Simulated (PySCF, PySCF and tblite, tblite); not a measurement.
# C5H8BrNSi2: conformers and averaged spectra

Which conformers does C5H8BrNSi2 (`C#C[Si@@H](Br)C#C[SiH2]NC`) populate, and what do their averaged NMR parameters look like?

Computed with tblite 0.8.0 (tight binding) and PySCF 2.14.0 (DFT, with response routines of our own); each step states its level. Atoms count from 0 throughout.

## 1. The starting structure

17 atoms, charge 0, multiplicity 1; geometry from: MMFF94s geometry.

Bonds of the start (Å): C0–C1 1.21, C0–H9 1.06, C1–Si2 1.87, C4–C5 1.21, C5–Si6 1.86, C8–H14 1.09, C8–H15 1.11, C8–H16 1.10, N7–C8 1.45, N7–H13 1.02, Si2–Br3 2.20, Si2–C4 1.88, Si2–H10 1.49, Si6–H11 1.48, Si6–H12 1.47, Si6–N7 1.70.

## 2. GFN2-xTB relaxation, conformer 1

The job: settings as JSON, then the geometry in Å.

```
{"job": {"xc": "GFN2-xTB", "basis": "xTB", "kind": "relax"}, "charge": 0, "multiplicity": 1}
C      5.356000     0.796100     0.076900
C      4.434800     0.050100    -0.159400
Si     3.032300    -1.135300    -0.496700
Br     3.146900    -2.798000     0.944200
C      1.350300    -0.315200    -0.281600
C      0.268300     0.201100    -0.156100
Si    -1.412000     0.973900     0.054800
N     -2.588600    -0.215000    -0.230600
C     -4.022300     0.008300    -0.159600
H      6.148600     1.465800     0.286900
H      3.149500    -1.695900    -1.870500
H     -1.617900     1.425100     1.452300
H     -1.646100     2.087100    -0.876600
H     -2.356900    -1.032000     0.329200
H     -4.565100    -0.890400    -0.448700
H     -4.343800     0.276900     0.867300
H     -4.341100     0.809600    -0.842700
```

Launch:

```
$ OMP_NUM_THREADS=1 python ens_run.py task.json out
```

The driver reads the study from task.json and runs its stages one after another.

The log of the run:

```text
step      E/eV     max force
  0    -684.47687    1.313
  1    -684.51934    1.955
  2    -684.55365    0.829
  3    -684.57238    0.644
  4    -684.57999    1.074
  5    -684.60097    0.512
  6    -684.62677    0.624
  7    -684.64779    0.584
  8    -684.66274    0.242
  9    -684.66966    0.197
 10    -684.67480    0.193
 11    -684.67947    0.186
 12    -684.68378    0.154
 13    -684.68700    0.124
 14    -684.68913    0.114
 15    -684.69092    0.117
 16    -684.69257    0.104
 17    -684.69354    0.064
 18    -684.69403    0.058
 19    -684.69445    0.059
 20    -684.69505    0.074
 21    -684.69571    0.066
 22    -684.69621    0.068
 23    -684.69654    0.069
 24    -684.69692    0.061
 25    -684.69751    0.089
 26    -684.69826    0.094
 27    -684.69900    0.064
 28    -684.69968    0.071
 29    -684.70057    0.081
 30    -684.70192    0.110
 31    -684.70350    0.122
 32    -684.70468    0.075
 33    -684.70537    0.065
 34    -684.70591    0.058
 35    -684.70670    0.088
 36    -684.70761    0.087
 37    -684.70832    0.074
 38    -684.70875    0.058
 39    -684.70909    0.049
 40    -684.70944    0.059
 41    -684.70969    0.046
 42    -684.70982    0.025
 43    -684.70982    0.025
 44    -684.70987    0.021
 45    -684.71001    0.034
 46    -684.71002    0.093
 47    -684.71010    0.026
 48    -684.71018    0.053
 49    -684.71023    0.114
 50    -684.71032    0.048
 51    -684.71042    0.035
 52    -684.71049    0.047
 53    -684.71055    0.042
 54    -684.71062    0.025
 55    -684.71070    0.027
 56    -684.71079    0.047
 57    -684.71088    0.043
 58    -684.71095    0.019
 59    -684.71099    0.020
 60    -684.71103    0.021
 61    -684.71105    0.018
 62    -684.71107    0.012
 63    -684.71109    0.013
 64    -684.71112    0.023
 65    -684.71115    0.023
 66    -684.71118    0.013
 67    -684.71121    0.018
 68    -684.71125    0.023
 69    -684.71130    0.034
 70    -684.71136    0.027
 71    -684.71140    0.019
 72    -684.71144    0.019
 73    -684.71148    0.022
 74    -684.71152    0.027
 75    -684.71157    0.023
 76    -684.71160    0.012
 77    -684.71162    0.010
 78    -684.71164    0.014
 79    -684.71166    0.019
 80    -684.71170    0.023
 81    -684.71174    0.017
 82    -684.71178    0.016
 83    -684.71181    0.016
 84    -684.71185    0.022
 85    -684.71191    0.025
 86    -684.71196    0.017
 87    -684.71200    0.014
 88    -684.71203    0.016
 89    -684.71207    0.025
 90    -684.71211    0.025
 91    -684.71214    0.013
 92    -684.71215    0.006
 93    -684.71216    0.007
 94    -684.71217    0.011
 95    -684.71218    0.017
 96    -684.71221    0.018
 97    -684.71224    0.013
 98    -684.71225    0.010
 99    -684.71226    0.008
100    -684.71227    0.007
101    -684.71229    0.009
102    -684.71230    0.010
103    -684.71231    0.010
104    -684.71232    0.010
105    -684.71234    0.011
106    -684.71235    0.011
107    -684.71236    0.009
108    -684.71237    0.006
109    -684.71238    0.005
110    -684.71238    0.007
111    -684.71239    0.010
112    -684.71240    0.016
113    -684.71241    0.013
114    -684.71241    0.009
115    -684.71242    0.013
116    -684.71242    0.011
117    -684.71243    0.009
118    -684.71244    0.015
119    -684.71245    0.012
120    -684.71246    0.007
121    -684.71246    0.007
122    -684.71247    0.011
123    -684.71247    0.009
124    -684.71248    0.004
125    -684.71248    0.005
126    -684.71248    0.009
127    -684.71249    0.010
128    -684.71250    0.007
129    -684.71250    0.006
130    -684.71250    0.006
131    -684.71251    0.007
132    -684.71251    0.006
133    -684.71251    0.004
```

Run time: 1 s. Hardware: 1 thread of Arm Neoverse V2, shared host.

The energy fell by 0.236 eV, and the atoms moved 0.20 Å (root mean square).

GFN2-xTB relaxation, conformer 2:

The job: settings as JSON, then the geometry in Å.

```
{"job": {"xc": "GFN2-xTB", "basis": "xTB", "kind": "relax"}, "charge": 0, "multiplicity": 1}
C     -3.697100    -0.635000    -3.088000
C     -3.580000    -0.241000    -1.967000
Si    -3.363800     0.350600    -0.188900
Br    -4.684100    -0.873900     1.096600
C     -1.615200     0.164800     0.431400
C     -0.488600     0.047600     0.813800
Si     1.278800    -0.129300     1.398300
N      2.328000     0.318500     0.136200
C      3.777000     0.299800     0.222200
H     -3.826600    -0.979000    -4.084600
H     -3.813000     1.767600    -0.080600
H      1.569600     0.732200     2.564800
H      1.582500    -1.541700     1.731500
H      2.041600    -0.204600    -0.698500
H      4.196900     0.697200    -0.708100
H      4.127000     0.945500     1.046400
H      4.160200    -0.707100     0.377100
```

The log of the run:

```text
step      E/eV     max force
  0    -684.46603    1.946
  1    -684.42222    3.747
  2    -684.55334    0.572
  3    -684.56366    1.001
  4    -684.58025    0.596
  5    -684.59697    0.418
  6    -684.62127    0.489
  7    -684.64072    0.451
  8    -684.65760    0.267
  9    -684.66623    0.247
 10    -684.67234    0.204
 11    -684.67720    0.216
 12    -684.68104    0.169
 13    -684.68405    0.140
 14    -684.68627    0.111
 15    -684.68813    0.149
 16    -684.68976    0.126
 17    -684.69073    0.070
 18    -684.69120    0.050
 19    -684.69160    0.068
 20    -684.69216    0.096
 21    -684.69285    0.099
 22    -684.69351    0.071
 23    -684.69407    0.073
 24    -684.69464    0.067
 25    -684.69532    0.077
 26    -684.69609    0.084
 27    -684.69680    0.068
 28    -684.69741    0.061
 29    -684.69805    0.060
 30    -684.69871    0.070
 31    -684.69931    0.061
 32    -684.69980    0.043
 33    -684.70024    0.056
 34    -684.70067    0.052
 35    -684.70110    0.053
 36    -684.70150    0.059
 37    -684.70190    0.054
 38    -684.70234    0.066
 39    -684.70278    0.064
 40    -684.70311    0.051
 41    -684.70331    0.042
 42    -684.70348    0.036
 43    -684.70348    0.036
 44    -684.70356    0.027
 45    -684.70366    0.100
 46    -684.70378    0.044
 47    -684.70385    0.064
 48    -684.70400    0.045
 49    -684.70416    0.038
 50    -684.70431    0.037
 51    -684.70443    0.026
 52    -684.70455    0.020
 53    -684.70464    0.022
 54    -684.70471    0.018
 55    -684.70479    0.024
 56    -684.70488    0.028
 57    -684.70497    0.030
 58    -684.70507    0.026
 59    -684.70515    0.020
 60    -684.70521    0.016
 61    -684.70526    0.017
 62    -684.70530    0.017
 63    -684.70534    0.015
 64    -684.70539    0.021
 65    -684.70545    0.025
 66    -684.70550    0.021
 67    -684.70554    0.019
 68    -684.70557    0.015
 69    -684.70560    0.016
 70    -684.70564    0.020
 71    -684.70568    0.020
 72    -684.70573    0.025
 73    -684.70578    0.023
 74    -684.70583    0.023
 75    -684.70588    0.025
 76    -684.70593    0.020
 77    -684.70598    0.021
 78    -684.70602    0.020
 79    -684.70607    0.026
 80    -684.70613    0.032
 81    -684.70620    0.026
 82    -684.70625    0.016
 83    -684.70629    0.017
 84    -684.70633    0.022
 85    -684.70637    0.026
 86    -684.70642    0.021
 87    -684.70646    0.012
 88    -684.70648    0.011
 89    -684.70651    0.016
 90    -684.70654    0.020
 91    -684.70656    0.013
 92    -684.70658    0.008
 93    -684.70659    0.007
 94    -684.70660    0.012
 95    -684.70662    0.015
 96    -684.70663    0.010
 97    -684.70665    0.011
 98    -684.70666    0.007
 99    -684.70667    0.010
100    -684.70668    0.009
101    -684.70668    0.005
102    -684.70669    0.006
103    -684.70670    0.009
104    -684.70671    0.014
105    -684.70673    0.016
106    -684.70676    0.012
107    -684.70678    0.012
108    -684.70680    0.009
109    -684.70682    0.010
110    -684.70683    0.009
111    -684.70684    0.009
112    -684.70685    0.027
113    -684.70686    0.016
114    -684.70689    0.024
115    -684.70694    0.080
116    -684.70698    0.034
117    -684.70699    0.015
118    -684.70701    0.014
119    -684.70702    0.023
120    -684.70705    0.028
121    -684.70707    0.018
122    -684.70708    0.005
123    -684.70708    0.004
124    -684.70709    0.007
125    -684.70709    0.007
126    -684.70709    0.004
```

It took 1 s on 1 thread of Arm Neoverse V2, shared host.

Gain 0.241 eV; displacement 0.19 Å root mean square.

## 3. GFN2-xTB relaxation, conformer 3

The job: settings as JSON, then the geometry in Å.

```
{"job": {"xc": "GFN2-xTB", "basis": "xTB", "kind": "relax"}, "charge": 0, "multiplicity": 1}
C      4.415400    -0.013000     1.690700
C      3.705800    -0.516800     0.846700
Si     2.631300    -1.324500    -0.439500
Br     1.963700    -3.287600     0.321000
C      1.085500    -0.311800    -0.797600
C      0.086700     0.328300    -1.026000
Si    -1.477800     1.295400    -1.334300
N     -2.771600     0.448200    -0.622700
C     -2.959200     0.269800     0.806200
H      5.018500     0.441300     2.439500
H      3.390700    -1.545800    -1.694100
H     -1.426100     2.633300    -0.713800
H     -1.763600     1.386500    -2.769500
H     -2.816200    -0.471200    -1.073900
H     -2.158400    -0.306700     1.253600
H     -3.028100     1.239300     1.332200
H     -3.903600    -0.252500     0.994900
```

The log of the run:

```text
step      E/eV     max force
  0    -684.50755    1.215
  1    -684.54473    1.769
  2    -684.57258    1.291
  3    -684.59259    0.815
  4    -684.59796    1.049
  5    -684.61341    0.379
  6    -684.63073    0.434
  7    -684.64566    0.498
  8    -684.65677    0.258
  9    -684.66132    0.178
 10    -684.66448    0.143
 11    -684.66751    0.172
 12    -684.67010    0.148
 13    -684.67208    0.090
 14    -684.67349    0.113
 15    -684.67476    0.125
 16    -684.67621    0.108
 17    -684.67751    0.078
 18    -684.67847    0.076
 19    -684.67946    0.098
 20    -684.68095    0.141
 21    -684.68284    0.145
 22    -684.68436    0.088
 23    -684.68516    0.075
 24    -684.68565    0.067
 25    -684.68625    0.072
 26    -684.68702    0.080
 27    -684.68772    0.067
 28    -684.68821    0.074
 29    -684.68864    0.072
 30    -684.68922    0.076
 31    -684.68991    0.073
 32    -684.69048    0.054
 33    -684.69085    0.049
 34    -684.69117    0.044
 35    -684.69163    0.063
 36    -684.69227    0.059
 37    -684.69297    0.061
 38    -684.69358    0.052
 39    -684.69410    0.057
 40    -684.69462    0.063
 41    -684.69508    0.059
 42    -684.69546    0.047
 43    -684.69587    0.047
 44    -684.69639    0.064
 45    -684.69702    0.071
 46    -684.69762    0.055
 47    -684.69802    0.045
 48    -684.69820    0.042
 49    -684.69845    0.041
 50    -684.69866    0.037
 51    -684.69866    0.037
 52    -684.69874    0.039
 53    -684.69882    0.088
 54    -684.69896    0.034
 55    -684.69909    0.091
 56    -684.69927    0.133
 57    -684.69944    0.051
 58    -684.69961    0.049
 59    -684.69972    0.072
 60    -684.69990    0.065
 61    -684.70005    0.035
 62    -684.70021    0.030
 63    -684.70037    0.054
 64    -684.70055    0.055
 65    -684.70072    0.033
 66    -684.70084    0.026
 67    -684.70093    0.028
 68    -684.70100    0.026
 69    -684.70108    0.022
 70    -684.70118    0.024
 71    -684.70128    0.030
 72    -684.70136    0.031
 73    -684.70143    0.020
 74    -684.70148    0.016
 75    -684.70153    0.020
 76    -684.70158    0.022
 77    -684.70165    0.028
 78    -684.70173    0.030
 79    -684.70182    0.032
 80    -684.70190    0.024
 81    -684.70196    0.027
 82    -684.70201    0.023
 83    -684.70207    0.023
 84    -684.70214    0.025
 85    -684.70221    0.025
 86    -684.70229    0.031
 87    -684.70239    0.031
 88    -684.70249    0.038
 89    -684.70262    0.037
 90    -684.70274    0.027
 91    -684.70284    0.023
 92    -684.70291    0.024
 93    -684.70298    0.032
 94    -684.70306    0.027
 95    -684.70314    0.023
 96    -684.70319    0.016
 97    -684.70322    0.019
 98    -684.70327    0.024
 99    -684.70332    0.032
100    -684.70339    0.029
101    -684.70345    0.022
102    -684.70350    0.027
103    -684.70355    0.023
104    -684.70359    0.021
105    -684.70362    0.011
106    -684.70363    0.007
107    -684.70364    0.008
108    -684.70366    0.014
109    -684.70368    0.016
110    -684.70370    0.013
111    -684.70372    0.010
112    -684.70374    0.009
113    -684.70376    0.010
114    -684.70377    0.007
115    -684.70377    0.008
116    -684.70378    0.009
117    -684.70380    0.017
118    -684.70381    0.036
119    -684.70383    0.016
120    -684.70384    0.027
121    -684.70385    0.011
122    -684.70386    0.011
123    -684.70389    0.019
124    -684.70390    0.012
125    -684.70391    0.008
126    -684.70392    0.013
127    -684.70394    0.016
128    -684.70395    0.010
129    -684.70395    0.005
130    -684.70396    0.007
131    -684.70396    0.012
132    -684.70397    0.012
133    -684.70397    0.007
134    -684.70398    0.005
135    -684.70398    0.007
136    -684.70399    0.011
137    -684.70399    0.010
138    -684.70400    0.004
139    -684.70400    0.004
```

Run time: 1.1 s. Hardware: 1 thread of Arm Neoverse V2, shared host.

The energy fell by 0.196 eV, and the atoms moved 0.23 Å (root mean square).

GFN2-xTB relaxation, conformer 4:

The job: settings as JSON, then the geometry in Å.

```
{"job": {"xc": "GFN2-xTB", "basis": "xTB", "kind": "relax"}, "charge": 0, "multiplicity": 1}
C      5.119600     0.283600    -1.169300
C      4.148900     0.314400    -0.452500
Si     2.668500     0.347400     0.692300
Br     2.388600     2.447000     1.382600
C      1.088100    -0.168600    -0.182100
C      0.064700    -0.489800    -0.742300
Si    -1.532300    -0.962500    -1.565600
N     -2.823100    -0.770100    -0.469800
C     -3.155400     0.467300     0.200800
H      5.955600     0.267600    -1.809000
H      2.891900    -0.512700     1.874000
H     -1.834200    -0.105000    -2.723300
H     -1.541900    -2.379900    -1.979200
H     -3.661700    -1.134600    -0.929000
H     -3.448300     1.260200    -0.511900
H     -4.010400     0.309300     0.886200
H     -2.325300     0.838500     0.812400
```

The log of the run:

```text
step      E/eV     max force
  0    -684.48855    0.962
  1    -684.52501    1.018
  2    -684.53653    1.128
  3    -684.56017    0.411
  4    -684.57239    1.022
  5    -684.59186    0.988
  6    -684.61161    0.552
  7    -684.63887    0.291
  8    -684.64839    0.343
  9    -684.65762    0.253
 10    -684.66263    0.195
 11    -684.66669    0.150
 12    -684.66888    0.109
 13    -684.67048    0.112
 14    -684.67192    0.124
 15    -684.67363    0.139
 16    -684.67502    0.096
 17    -684.67586    0.071
 18    -684.67656    0.070
 19    -684.67745    0.090
 20    -684.67836    0.090
 21    -684.67904    0.071
 22    -684.67952    0.077
 23    -684.68007    0.089
 24    -684.68099    0.141
 25    -684.68231    0.155
 26    -684.68362    0.105
 27    -684.68462    0.068
 28    -684.68553    0.076
 29    -684.68684    0.143
 30    -684.68884    0.184
 31    -684.69090    0.149
 32    -684.69227    0.098
 33    -684.69328    0.071
 34    -684.69430    0.119
 35    -684.69554    0.132
 36    -684.69674    0.104
 37    -684.69762    0.114
 38    -684.69842    0.110
 39    -684.69934    0.142
 40    -684.70078    0.115
 41    -684.70140    0.045
 42    -684.70168    0.033
 43    -684.70168    0.033
 44    -684.70178    0.046
 45    -684.70214    0.046
 46    -684.70226    0.053
 47    -684.70241    0.103
 48    -684.70260    0.041
 49    -684.70281    0.062
 50    -684.70314    0.085
 51    -684.70332    0.054
 52    -684.70344    0.027
 53    -684.70354    0.043
 54    -684.70367    0.060
 55    -684.70382    0.056
 56    -684.70396    0.040
 57    -684.70405    0.027
 58    -684.70411    0.026
 59    -684.70416    0.028
 60    -684.70422    0.030
 61    -684.70429    0.035
 62    -684.70437    0.027
 63    -684.70444    0.029
 64    -684.70451    0.022
 65    -684.70457    0.026
 66    -684.70464    0.023
 67    -684.70468    0.021
 68    -684.70471    0.013
 69    -684.70474    0.018
 70    -684.70478    0.024
 71    -684.70484    0.028
 72    -684.70490    0.026
 73    -684.70494    0.017
 74    -684.70498    0.019
 75    -684.70502    0.023
 76    -684.70507    0.026
 77    -684.70512    0.022
 78    -684.70518    0.022
 79    -684.70524    0.032
 80    -684.70529    0.029
 81    -684.70534    0.015
 82    -684.70537    0.015
 83    -684.70540    0.021
 84    -684.70546    0.032
 85    -684.70553    0.032
 86    -684.70562    0.023
 87    -684.70572    0.024
 88    -684.70581    0.028
 89    -684.70590    0.033
 90    -684.70595    0.021
 91    -684.70599    0.011
 92    -684.70601    0.015
 93    -684.70604    0.022
 94    -684.70609    0.023
 95    -684.70615    0.020
 96    -684.70618    0.014
 97    -684.70621    0.012
 98    -684.70623    0.015
 99    -684.70626    0.016
100    -684.70629    0.014
101    -684.70631    0.011
102    -684.70633    0.012
103    -684.70634    0.011
104    -684.70637    0.015
105    -684.70639    0.012
106    -684.70641    0.009
107    -684.70642    0.009
108    -684.70643    0.023
109    -684.70644    0.016
110    -684.70646    0.020
111    -684.70649    0.013
112    -684.70650    0.012
113    -684.70655    0.012
114    -684.70657    0.009
115    -684.70659    0.010
116    -684.70660    0.009
117    -684.70662    0.009
118    -684.70663    0.010
119    -684.70665    0.012
120    -684.70667    0.014
121    -684.70670    0.017
122    -684.70672    0.013
123    -684.70673    0.007
124    -684.70674    0.007
125    -684.70675    0.011
126    -684.70678    0.018
127    -684.70681    0.019
128    -684.70684    0.012
129    -684.70685    0.008
130    -684.70686    0.008
131    -684.70688    0.012
132    -684.70690    0.013
133    -684.70691    0.009
134    -684.70692    0.007
135    -684.70693    0.006
136    -684.70694    0.009
137    -684.70695    0.009
138    -684.70695    0.006
139    -684.70696    0.005
140    -684.70696    0.004
```

It took 1.1 s on 1 thread of Arm Neoverse V2, shared host.

Relaxing gained 0.218 eV and moved the atoms by 0.27 Å on average (rms).

(Continued in part 2 of 4.)
